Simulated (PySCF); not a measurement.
# C7H8 (spiro[2.4]hepta-4,6-diene): levels of theory compared

Aim: a comparison of 6 runs (B3LYP/6-31G*, BHLYP/6-31G*, CAM-B3LYP/6-31G*, PBE0/6-31G*, r2SCAN/6-31G*, wB97X/6-31G*) of C7H8 (spiro[2.4]hepta-4,6-diene). 

The calculation is run with PySCF 2.14.0.

1 further run of the same task is left out (set aside as unsound or not needed).

**1. Starting point**

The species is C7H8 (15 atoms), meant as a singlet with charge 0. As SMILES, `C1=CC2(C=C1)CC2`. The shape is that of a GFN2-xTB optimisation.

Bond lengths: C1–C2 1.344 Å, C2–C3 1.470 Å, C3–C4 1.470 Å, C1–C5 1.445 Å, C4–C5 1.344 Å, C3–C6 1.519 Å, C3–C7 1.519 Å, C6–C7 1.480 Å, C1–H8 1.075 Å, C2–H9 1.074 Å, C4–H10 1.074 Å, C5–H11 1.075 Å, C6–H12 1.079 Å, C6–H13 1.079 Å, C7–H14 1.079 Å, C7–H15 1.079 Å. Some angles: C1–C2–C3 108.6°, C2–C1–C5 109.1°, C2–C3–C4 104.6°, C2–C3–C6 122.3°, C2–C3–C7 122.3°, C4–C3–C6 122.3°, C4–C3–C7 122.3°, C6–C3–C7 58.3°, C3–C4–C5 108.6°, C1–C5–C4 109.1°.

**2. The energy at B3LYP/6-31G(d) (spherical functions) (run 1)**

The input, geometry.xyz:

```xyz
15

C     -0.372350    -1.974850     0.136570
C     -0.442120    -0.861860     0.886980
C      0.018160     0.277340     0.079870
C      0.361270    -0.308060    -1.224280
C      0.127020    -1.630640    -1.175380
C      0.798110     1.434470     0.679750
C     -0.587480     1.663870     0.212650
H     -0.637420    -2.972370     0.437810
H     -0.770570    -0.772140     1.905920
H      0.735820     0.265650    -2.051790
H      0.278290    -2.341480    -1.967880
H      1.617080     1.824630     0.095360
H      0.990550     1.394110     1.740730
H     -1.371210     1.785070     0.944470
H     -0.745130     2.216260    -0.700760
```

The input, input.py:

```python
from pyscf import gto, dft

system = gto.Mole()
system.atom = 'geometry.xyz'
system.max_memory = 1860
system.verbose = 3
system.basis = '6-31g*'
system.build()

mf = dft.RKS(system, xc='b3lyp')
mf.conv_tol = 1e-10
mf.grids.level = 5
mf.kernel()
if not mf.converged:
    mf = mf.newton().run(mf.mo_coeff, mf.mo_occ)

energy = mf.e_tot
print('E(%s) = %.9f' % ('B3LYP', energy))
```

The run is started by

```
$ OMP_NUM_THREADS=1 python input.py
```

Log:

```text
converged SCF energy = -271.483658453044
E(B3LYP) = -271.483658453
```

It took 55 s on 1 thread of Intel Xeon at 2.70GHz, shared host; peak memory 0.63 GiB.

**3. A single-point energy at BHLYP/6-31G(d) (spherical functions) (run 2)**

The input, start.xyz:

```xyz
15

C     -0.372350    -1.974850     0.136570
C     -0.442120    -0.861860     0.886980
C      0.018160     0.277340     0.079870
C      0.361270    -0.308060    -1.224280
C      0.127020    -1.630640    -1.175380
C      0.798110     1.434470     0.679750
C     -0.587480     1.663870     0.212650
H     -0.637420    -2.972370     0.437810
H     -0.770570    -0.772140     1.905920
H      0.735820     0.265650    -2.051790
H      0.278290    -2.341480    -1.967880
H      1.617080     1.824630     0.095360
H      0.990550     1.394110     1.740730
H     -1.371210     1.785070     0.944470
H     -0.745130     2.216260    -0.700760
```

The input, input.py:

```python
from pyscf import gto, dft

system = gto.M(
    atom='start.xyz',
    max_memory=1860,
    spin=0,
    basis='6-31g*',
    charge=0,
    verbose=3,
)

ks = dft.RKS(system)
ks.xc = 'bhandhlyp'
ks.conv_tol = 1e-10
ks.grids.level = 5
ks.kernel()
if not ks.converged:
    ks = ks.newton().run(ks.mo_coeff, ks.mo_occ)

e_final = ks.e_tot
print(f'total energy: {e_final:.8f} hartree')
```

The run is started by

```
$ OMP_NUM_THREADS=1 python input.py
```

Log:

```text
converged SCF energy = -271.312370516972
total energy: -271.31237052 hartree
```

It took 60 s on 1 thread of Intel Xeon at 2.70GHz, shared host; peak memory 0.63 GiB.

Runs 3 to 4 aren't shown in full; the table further down has their settings and results.

**4. A single-point energy at r2SCAN/6-31G(d) (spherical functions) (run 5)**

Changes to geometry.xyz since step 2:

```diff
@@ -1,3 +1,3 @@
 15
-
+C7H8
 C     -0.372350    -1.974850     0.136570
```

The input, job.py:

```python
from pyscf import gto, dft

mol = gto.Mole()
mol.atom = 'geometry.xyz'
mol.max_memory = 1860
mol.verbose = 4
mol.basis = '6-31g*'
mol.build()

calc0 = dft.RKS(mol, xc='r2scan')
calc0.grids.level = 5
calc0.conv_tol = 1e-10
calc0.kernel()
if not calc0.converged:
    calc0 = calc0.newton().run(calc0.mo_coeff, calc0.mo_occ)

e_tot = calc0.e_tot
print('Final energy', e_tot)
```

The run is started by

```
$ OMP_NUM_THREADS=1 python job.py
```

Log:

```text
PySCF version 2.14.0

[... 88 lines left out ...]
converged SCF energy = -271.315347469709
Final energy -271.3153474697093
```

Wall time 1.7 min (1 thread of Intel Xeon at 2.70GHz, shared host); peak memory 0.69 GiB.

**5. The energy at wB97X/6-31G(d) (spherical functions) (run 6)**

The input, mol.xyz:

```xyz
15

C     -0.372350    -1.974850     0.136570
C     -0.442120    -0.861860     0.886980
C      0.018160     0.277340     0.079870
C      0.361270    -0.308060    -1.224280
C      0.127020    -1.630640    -1.175380
C      0.798110     1.434470     0.679750
C     -0.587480     1.663870     0.212650
H     -0.637420    -2.972370     0.437810
H     -0.770570    -0.772140     1.905920
H      0.735820     0.265650    -2.051790
H      0.278290    -2.341480    -1.967880
H      1.617080     1.824630     0.095360
H      0.990550     1.394110     1.740730
H     -1.371210     1.785070     0.944470
H     -0.745130     2.216260    -0.700760
```

The input, run.py:

```python
# C1=CC2(C=C1)CC2
from pyscf import gto, dft

system = gto.Mole()
system.atom = 'mol.xyz'
system.basis = '6-31g*'
system.verbose = 3
system.charge = 0
system.max_memory = 1860
system.spin = 0
system.build()

mf = dft.RKS(system)
mf.xc = 'wb97x'
mf.grids.level = 5
mf.conv_tol = 1e-10
mf.kernel()
if not mf.converged:
    mf = mf.newton().run(mf.mo_coeff, mf.mo_occ)

e_final = mf.e_tot
print('Final energy', e_final)
```

The run is started by

```
$ OMP_NUM_THREADS=1 python run.py
```

Log:

```text
converged SCF energy = -271.415884721515
Final energy -271.4158847215152
```

Run time: 91 s. Hardware: 1 thread of Intel Xeon at 2.70GHz, shared host; peak memory 0.63 GiB.

**6. All runs side by side**

| run | level | energy (Eh) | dipole moment (D) | HOMO energy (eV) | LUMO energy (eV) | wall time |
| --- | --- | --- | --- | --- | --- | --- |
| 1 | B3LYP/6-31G* (spherical functions) | -271.483658 | 1.04 | -5.55 | -0.28 | 55 s |
| 2 | BHLYP/6-31G* (spherical functions) | -271.312371 | 0.96 | -6.68 | 0.97 | 60 s |
| 3 | CAM-B3LYP/6-31G* (spherical functions) | -271.318220 | 0.99 | -7.08 | 1.06 | 98 s |
| 4 | PBE0/6-31G* (spherical functions) | -271.160535 | 1.07 | -5.83 | -0.14 | 60 s |
| 5 | r2SCAN/6-31G* (spherical functions) | -271.315347 | 1.13 | -4.95 | -0.95 | 1.7 min |
| 6 | wB97X/6-31G* (spherical functions) | -271.415885 | 0.99 | -8.15 | 2.01 | 91 s |

**7. Outcome**

| quantity | value |
| --- | --- |
| run 6: total energy | -271.41588 Eh |
| run 6: dipole moment | 0.99 D |
| run 6: HOMO energy | -8.15 eV |
| run 6: LUMO energy | 2.01 eV |
| run 6: HOMO–LUMO gap | 10.16 eV |

The dipole moment (its size) runs from 0.96 D (BHLYP/6-31G*) to 1.13 D (r2SCAN/6-31G*). The HOMO–LUMO gap runs from 4.00 eV (r2SCAN/6-31G*) to 10.16 eV (wB97X/6-31G*). Totals of different functionals can't be ranked against each other. All runs together took 7.8 min, the longest 1.7 min.
